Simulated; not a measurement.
# ZnPtC4N4: from a guess to a relaxed structure, part 3 of 3

Aim: relax a trial structure of ZnPtC4N4 and see where it ends.

DFT PBE, scalar-relativistic, plane waves, PAW.

## (6) A run with other settings

The input, input.yaml:

```yaml
crystal:
  lattice:
    - [5.9361391872, 0.0, 0.0]
    - [0.0, 5.9361391872, 0.0]
    - [0.0, 0.0, 5.9361391872]
  atoms:
    - { symbol: Zn, position: [0.5, 0.5, 0.5] }
    - { symbol: Pt, position: [0.0, 0.0, 0.0], spin: 0.68 }
    - { symbol: C, position: [0.1954039232, 0.1954039232, 0.1954039232] }
    - { symbol: C, position: [0.1954039232, 0.8045960768, 0.8045960768] }
    - { symbol: C, position: [0.8045960768, 0.1954039232, 0.8045960768] }
    - { symbol: C, position: [0.8045960768, 0.8045960768, 0.1954039232] }
    - { symbol: "N", position: [0.3092289055, 0.3092289055, 0.3092289055] }
    - { symbol: "N", position: [0.3092289055, 0.6907710945, 0.6907710945] }
    - { symbol: "N", position: [0.6907710945, 0.3092289055, 0.6907710945] }
    - { symbol: "N", position: [0.6907710945, 0.6907710945, 0.3092289055] }
basis:
  ecutwfc: 420
kpoints:
  mp_grid: { grid: [6, 5, 7] }
hamiltonian:
  xc: pbe
scf:
  occupations: { method: gaussian, width: 0.1 }
  max_iter: 80
output:
  forces: true
  eigenvalues: true
  stress: true
magnetization:
  spin_polarized: true
```

Started as:

```
$ dft run input.yaml --threads 1 --pin off --max-ram 2560MiB --backend cpu --events-out ev --progress --plain --runs-dir out
```

What it wrote, shortened:

```text
Warning: crystal.symmetry: narrowed to the stabiliser of the k-point mesh — unitary ops 24 → 4; excluded 20 operations that carry a point of the 6×5×7 mesh (shift [0, 0, 0]) off the mesh (the run samples exactly the mesh kpoints.mp_grid names, as under crystal.symmetry.detect: false, and [...]
Warning: RAYON_NUM_THREADS=1 ignored (pool sized by the plan → 1); use --threads N
[...]
Pseudopotentials: kind: paw
Pseudopotential: Zn, paw, valence charge 12, recommended cutoff 420 eV (normal), Zn.paw
Pseudopotential: Pt, paw, valence charge 18, recommended cutoff 420 eV (normal), Pt.paw
[...]
  atom   2  Pt     0.00000000     0.00000000     0.00000000
  atom   3  C      0.00535277     0.00251455     0.00563204
  atom   4  C      0.00535277    -0.00251455    -0.00563204
  atom   5  C     -0.00535277     0.00251455    -0.00563204
  atom   6  C     -0.00535277    -0.00251455     0.00563204
  atom   7  N     -0.00654786    -0.00609030    -0.00659482
  atom   8  N     -0.00654786     0.00609030     0.00659482
[...]
--- Stress (GPa, compression-positive) ---
        0.034791       0.000000       0.000000
        0.000000       0.029252       0.000000
        0.000000       0.000000       0.035451
  P = ⅓ Tr σ = 0.0332 GPa (0.332 kbar)
--- Band table (eV; the first three rows and the last of 96) ---
[...]
```

It took 39 s on 1 thread of AMD EPYC 9R45 (Zen 5), shared host; peak memory 0.92 GiB.

## (7) A look at that input

This run ends as converged, with warnings (symmetry narrowed by mesh). Its log warns: «crystal.symmetry: narrowed to the stabiliser of the k-point mesh — unitary ops 24 → 4; excluded 20 operations that carry a point of the 6×5×7 mesh (shift [0, 0 ...»

The suspect setting: kpoints.mp_grid.grid is [6, 5, 7]. What could go wrong: uneven k-mesh. No harm here: the energy lies within 1 meV an atom of the sound run's.

To undo it: set kpoints.mp_grid.grid to [6, 6, 6].

```csv
run,ending,energy change,pressure (GPa),gap (eV),abs. moment (μB),force (eV/Å),cycles,time
step 5,converged,0,0.0,0.00,2.01,0.01,-,38 s
altered,converged,0.0 meV/atom,0.0,0.00,2.01,0.01,15,39 s
```

Changing the k-point mesh hardly moves the energy: 0.0 meV/atom.

## (8) Outcome

The summary covers parts 1 to 3. Changes of volume or cell count from the first structure of part 1.

| quantity | value |
| --- | --- |
| symmetry at the end (tolerance 0.05 Å) | space group P-43m (No. 215) |
| conventional cell | a = 5.936 Å, b = 5.936 Å, c = 5.936 Å, α = 90.00°, β = 90.00°, γ = 90.00° |
| volume | 20.92 Å³/atom |
| energy over the elements (uncorrected; H, N, O, F and Cl as molecules) | +0.49 eV/atom |
| gap on the mesh | none (metal) |
| total moment | 2.00 μB/cell |

**Reading.** The space group P-43m (No. 215) is kept, and the volume per atom grows by 2.8 % from the first guess. With a positive formation energy it can't be a ground state. No finished test with a distortion of lower symmetry is shown, so the end may be a saddle point. Spin-orbit coupling is left out for Pt. Other magnetic orders were not searched.
